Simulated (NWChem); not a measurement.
```tsv
	SMILES	formula	geometry optimised at
A	OCCO	C2H6O2	PBE0/def2-SVP
B	Cc1ccsc1-c1nccs1	C8H7NS2	PBE0/def2-SVP
C	C([SiH2]Cl)C#N	C2H4ClNSi	PBE0/def2-SVP
D	[F][Ge][Br]	GeBrF, singlet	PBE-D3(BJ)/def2-SVP
```

Task: Rank by dipole moment, lowest first, as NWChem gives it at TPSS/def2-SVP. Flexible species stand in one conformer each, which need not be the lowest.

Result: B (0.18 D), D (2.05 D), A (2.49 D), C (4.03 D)
